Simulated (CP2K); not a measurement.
**revPBE-D3(BJ)/TZV2P-MOLOPT-PBE-GTH (core potential) run of SiCNClF2 (SMILES N#C[Si](F)(F)Cl)**

Aim: the energy change on altering one bond length of SiCNClF2 at revPBE-D3(BJ)/TZV2P-MOLOPT-PBE-GTH (core potential), from 2 runs. 

Program for the calculation: CP2K 2026.2.

**1. The molecule**

SiCNClF2: 6 atoms, total charge 0, spin state singlet. As SMILES, `N#C[Si](F)(F)Cl`. The shape is that of a PBE0-D4/def2-TZVP optimisation.

Bond lengths: N1–C2 1.150 Å, C2–Si3 1.827 Å, Si3–F4 1.567 Å, Si3–F5 1.567 Å, Si3–Cl6 1.998 Å. Angles: N1–C2–Si3 179.1°, C2–Si3–F4 108.2°, C2–Si3–F5 108.2°, C2–Si3–Cl6 110.3°, F4–Si3–F5 108.8°, F4–Si3–Cl6 110.6°, F5–Si3–Cl6 110.6°.

**2. A single-point energy at revPBE-D3(BJ)/TZV2P-MOLOPT-PBE-GTH (core potential)**

qs.inp

```
&GLOBAL
  PROJECT qs
  RUN_TYPE ENERGY
  PRINT_LEVEL MEDIUM
&END GLOBAL

&FORCE_EVAL
  METHOD QUICKSTEP
  &DFT
    BASIS_SET_FILE_NAME BASIS_MOLOPT_UZH
    POTENTIAL_FILE_NAME POTENTIAL_UZH
    CHARGE 0
    MULTIPLICITY 1
    # Quickstep
    &QS
      METHOD GPW
      EPS_DEFAULT 1.0E-10
    &END QS
    # plane-wave cutoff in Ry
    &MGRID
      CUTOFF 400
      REL_CUTOFF 50
      NGRIDS 4
    &END MGRID
    # isolated system
    &POISSON
      PERIODIC NONE
      POISSON_SOLVER MULTIPOLE
    &END POISSON
    &SCF
      SCF_GUESS ATOMIC
      EPS_SCF 1.0E-06
      MAX_SCF 40
      &OT ON
        MINIMIZER CG
        PRECONDITIONER FULL_SINGLE_INVERSE
      &END OT
      &OUTER_SCF
        EPS_SCF 1.0E-06
        MAX_SCF 10
      &END OUTER_SCF
    &END SCF
    # exchange and correlation
    &XC
      &XC_FUNCTIONAL
        &PBE
          PARAMETRIZATION REVPBE
        &END PBE
      &END XC_FUNCTIONAL
      &VDW_POTENTIAL
        POTENTIAL_TYPE PAIR_POTENTIAL
        &PAIR_POTENTIAL
          TYPE DFTD3(BJ)
          PARAMETER_FILE_NAME dftd3.dat
          REFERENCE_FUNCTIONAL revPBE
          R_CUTOFF 15
        &END PAIR_POTENTIAL
      &END VDW_POTENTIAL
    &END XC
    &PRINT
      &MOMENTS
        PERIODIC F
        REFERENCE COM
        MAX_MOMENT 1
      &END MOMENTS
      &MO_CUBES
        NLUMO 5
        NHOMO -1
        WRITE_CUBE F
      &END MO_CUBES
      &HIRSHFELD OFF
      &END HIRSHFELD
    &END PRINT
  &END DFT
  # structure
  &SUBSYS
    &CELL
      ABC [angstrom] 10.4 9.8 9.8
      PERIODIC NONE
    &END CELL
    &COORD
      UNIT bohr
      N      3.6384787    -2.0639589     2.0359909
      C      1.9466069    -1.1514101     1.0204521
      Si    -0.7453080     0.3339146    -0.5485875
      F     -2.8117235    -1.7391150    -0.9972085
      F      0.1655400     1.3590910    -3.1728502
      Cl    -2.1144146     3.1405358     1.5748978
    &END COORD
    &TOPOLOGY
      &CENTER_COORDINATES
      &END CENTER_COORDINATES
    &END TOPOLOGY
    &KIND N
      BASIS_SET TZV2P-MOLOPT-PBE-GTH-q5
      POTENTIAL GTH-PBE-q5
    &END KIND
    &KIND C
      BASIS_SET TZV2P-MOLOPT-PBE-GTH-q4
      POTENTIAL GTH-PBE-q4
    &END KIND
    &KIND Si
      BASIS_SET TZV2P-MOLOPT-PBE-GTH-q4
      POTENTIAL GTH-PBE-q4
    &END KIND
    &KIND F
      BASIS_SET TZV2P-MOLOPT-PBE-GTH-q7
      POTENTIAL GTH-PBE-q7
    &END KIND
    &KIND Cl
      BASIS_SET TZV2P-MOLOPT-PBE-GTH-q7
      POTENTIAL GTH-PBE-q7
    &END KIND
  &END SUBSYS
&END FORCE_EVAL
```

The run is started by

```console
OMP_NUM_THREADS=1 cp2k.psmp -i qs.inp -o qs.out
```

What it wrote:

```text
CP2K| version string:                                       CP2K version 2026.2
[...]
 GLOBAL| Method name                                                        CP2K
[...]
 GLOBAL| Run type                                                         ENERGY
[...]
 DFT| Spin restricted Kohn-Sham (RKS) calculation                            RKS
 DFT| Multiplicity                                                             1
[...]
 DFT| Charge                                                                   0
[...]
 FUNCTIONAL| PBE:
[...]
 QS| Method:                                                                 GPW
[...]
 QS| Density cutoff [a.u.]:                                                200.0
[...]
 QS| Relative density cutoff [a.u.]:                                        25.0
[...]
                             - Atoms:                                          6
[...]
                             - Spherical basis functions:                    174
[...]
 Number of electrons:                                                         34
[...]
     1 OT CG       0.80E-01    1.8     0.10524468       -80.8501499642 -8.09E+01
[...]
    26 OT CG       0.11E+00    1.9     0.00000093       -83.2802432076 -2.64E-10
  *** SCF run converged in    26 steps ***
[...]
  Overlap energy of the core charge distribution:               0.00000795253342
  Self energy of the core charge distribution:               -210.84586060793671
  Core Hamiltonian energy:                                     57.75608153875952
  Hartree energy:                                              87.65744006646302
  Exchange-correlation energy:                                -17.83447118395537
  Dispersion energy:                                           -0.01344097341607
  Total energy:                                               -83.28024320755216
[...]
                     Mulliken Population Analysis
 #  Atom  Element  Kind  Atomic population                           Net charge
       1     N        1          5.489808                             -0.489808
       2     C        2          3.710601                              0.289399
       3     Si       3          2.985843                              1.014157
       4     F        4          7.305793                             -0.305793
       5     F        4          7.305416                             -0.305416
       6     Cl       5          7.202539                             -0.202539
 # Total charge                             34.000000                 -0.000000
[...]
  Dipole moment [Debye]
    X= -0.1613437E+01 Y=  0.1283234E+01 Z= -0.3907962E+00  Total=      2.0982349
[...]
 HOMO - LUMO gap [eV] :    6.730099
 ENERGY| Total FORCE_EVAL ( QS ) energy [hartree]            -83.280243207552161
[...]
```

It took 82 s on 1 thread of Intel Xeon Platinum 8259CL at 2.50GHz (Skylake/Cascade Lake), shared host; peak memory 0.81 GiB.

**3. The distorted shape at the same level**

job.inp

```
&GLOBAL
  PROJECT_NAME job
  RUN_TYPE ENERGY
  PRINT_LEVEL MEDIUM
&END GLOBAL

&FORCE_EVAL
  METHOD Quickstep
  &DFT
    BASIS_SET_FILE_NAME BASIS_MOLOPT_UZH
    POTENTIAL_FILE_NAME POTENTIAL_UZH
    CHARGE 0
    MULTIPLICITY 1
    &QS
      METHOD GPW
      EPS_DEFAULT 1.0E-10
    &END QS
    # plane-wave cutoff in Ry
    &MGRID
      CUTOFF 400
      REL_CUTOFF 50
      NGRIDS 4
    &END MGRID
    &POISSON
      PERIODIC NONE
      POISSON_SOLVER MULTIPOLE
    &END POISSON
    # SCF settings
    &SCF
      SCF_GUESS ATOMIC
      EPS_SCF 1.0E-06
      MAX_SCF 40
      &OT ON
        MINIMIZER DIIS
        PRECONDITIONER FULL_ALL
      &END OT
      &OUTER_SCF
        EPS_SCF 1.0E-06
        MAX_SCF 5
      &END OUTER_SCF
    &END SCF
    # exchange and correlation
    &XC
      &XC_FUNCTIONAL
        &PBE
          PARAMETRIZATION REVPBE
        &END PBE
      &END XC_FUNCTIONAL
      &VDW_POTENTIAL
        POTENTIAL_TYPE PAIR_POTENTIAL
        &PAIR_POTENTIAL
          TYPE DFTD3(BJ)
          PARAMETER_FILE_NAME dftd3.dat
          REFERENCE_FUNCTIONAL revPBE
          R_CUTOFF 15
        &END PAIR_POTENTIAL
      &END VDW_POTENTIAL
    &END XC
    # extra output
    &PRINT
      &MOMENTS
        PERIODIC F
        REFERENCE COM
        MAX_MOMENT 1
      &END MOMENTS
      &MO_CUBES
        NLUMO 5
        NHOMO -1
        WRITE_CUBE F
      &END MO_CUBES
      &HIRSHFELD OFF
      &END HIRSHFELD
    &END PRINT
  &END DFT
  # structure
  &SUBSYS
    &CELL
      ABC [angstrom] 10.4 9.8 10.9
      PERIODIC NONE
    &END CELL
    &COORD
      SCALED T
      N    0.66410096   0.35948469   0.67740239
      C    0.57801442   0.40876020   0.62809963
      Si   0.44104327   0.48896429   0.55192532
      F    0.33589904   0.37702551   0.53014550
      F    0.52446673   0.58860765   0.32259761
      Cl   0.37137981   0.64051531   0.65501706
    &END COORD
    &KIND N
      BASIS_SET TZV2P-MOLOPT-PBE-GTH-q5
      POTENTIAL GTH-PBE-q5
    &END KIND
    &KIND C
      BASIS_SET TZV2P-MOLOPT-PBE-GTH-q4
      POTENTIAL GTH-PBE-q4
    &END KIND
    &KIND Si
      BASIS_SET TZV2P-MOLOPT-PBE-GTH-q4
      POTENTIAL GTH-PBE-q4
    &END KIND
    &KIND F
      BASIS_SET TZV2P-MOLOPT-PBE-GTH-q7
      POTENTIAL GTH-PBE-q7
    &END KIND
    &KIND Cl
      BASIS_SET TZV2P-MOLOPT-PBE-GTH-q7
      POTENTIAL GTH-PBE-q7
    &END KIND
  &END SUBSYS
&END FORCE_EVAL
```

The run is started by

```console
OMP_NUM_THREADS=1 cp2k.psmp -i job.inp > job.out 2>&1
```

What it wrote, cut to the lines that bear on the results:

```text
CP2K| version string:                                       CP2K version 2026.2
[...]
 GLOBAL| Method name                                                        CP2K
[...]
 GLOBAL| Run type                                                         ENERGY
[...]
 DFT| Spin restricted Kohn-Sham (RKS) calculation                            RKS
 DFT| Multiplicity                                                             1
[...]
 DFT| Charge                                                                   0
[...]
 FUNCTIONAL| PBE:
[...]
 QS| Method:                                                                 GPW
[...]
 QS| Density cutoff [a.u.]:                                                200.0
[...]
 QS| Relative density cutoff [a.u.]:                                        25.0
[...]
                             - Atoms:                                          6
[...]
                             - Spherical basis functions:                    174
[...]
 Number of electrons:                                                         34
[...]
     1 OT DIIS     0.15E+00    2.1     0.13157013       -80.5641770522 -8.06E+01
[...]
    17 OT DIIS     0.15E+00    2.1     0.00000072       -83.1056062674 -5.03E-10
  *** SCF run converged in    17 steps ***
[...]
  Overlap energy of the core charge distribution:               0.00000793862101
  Self energy of the core charge distribution:               -210.84586060793671
  Core Hamiltonian energy:                                     57.18675962472376
  Hartree energy:                                              88.18963578588036
  Exchange-correlation energy:                                -17.62266603836454
  Dispersion energy:                                           -0.01348297029433
  Total energy:                                               -83.10560626737046
[...]
                     Mulliken Population Analysis
 #  Atom  Element  Kind  Atomic population                           Net charge
       1     N        1          5.449180                             -0.449180
       2     C        2          3.696173                              0.303827
       3     Si       3          3.002214                              0.997786
[...]
  Dipole moment [Debye]
    X= -0.2753004E+01 Y= -0.1012610E+00 Z=  0.4022687E+01  Total=      4.8755814
[...]
 HOMO - LUMO gap [eV] :    1.246730
 ENERGY| Total FORCE_EVAL ( QS ) energy [hartree]            -83.105606267370462
[...]
```

It took 2.1 min on 1 thread of Intel Xeon Platinum 8259CL at 2.50GHz (Skylake/Cascade Lake), shared host; peak memory 0.89 GiB.

**4. What came out**

Level: revPBE-D3(BJ)/TZV2P-MOLOPT-PBE-GTH (core potential).

```
                                                          quantity          value
                                         first shape: total energy   -83.28024 Eh
                                        first shape: dipole moment         2.10 D
                                          first shape: HOMO energy       -9.00 eV
                                          first shape: LUMO energy       -2.27 eV
                                        first shape: HOMO–LUMO gap        6.73 eV
                                    first shape: dispersion energy  -35.29 kJ/mol
                                     distorted shape: total energy   -83.10561 Eh
                                    distorted shape: dipole moment         4.88 D
                                      distorted shape: HOMO energy       -7.03 eV
                                      distorted shape: LUMO energy       -5.79 eV
                                    distorted shape: HOMO–LUMO gap        1.25 eV
                                distorted shape: dispersion energy  -35.40 kJ/mol
energy change with the Si3–F5 bond stretched from 1.567 to 2.820 Å       4.752 eV
```

One bond (distorted shape) is far stretched, which a spin-restricted single reference describes badly; a broken-symmetry solution may lie lower. With the Si3–F5 bond stretched from 1.567 to 2.820 Å the energy rises by 4.75 eV (459 kJ/mol). The first shape isn't relaxed at this level, so the change isn't measured from a minimum. A restricted reference can't describe the breaking bond well at this length.
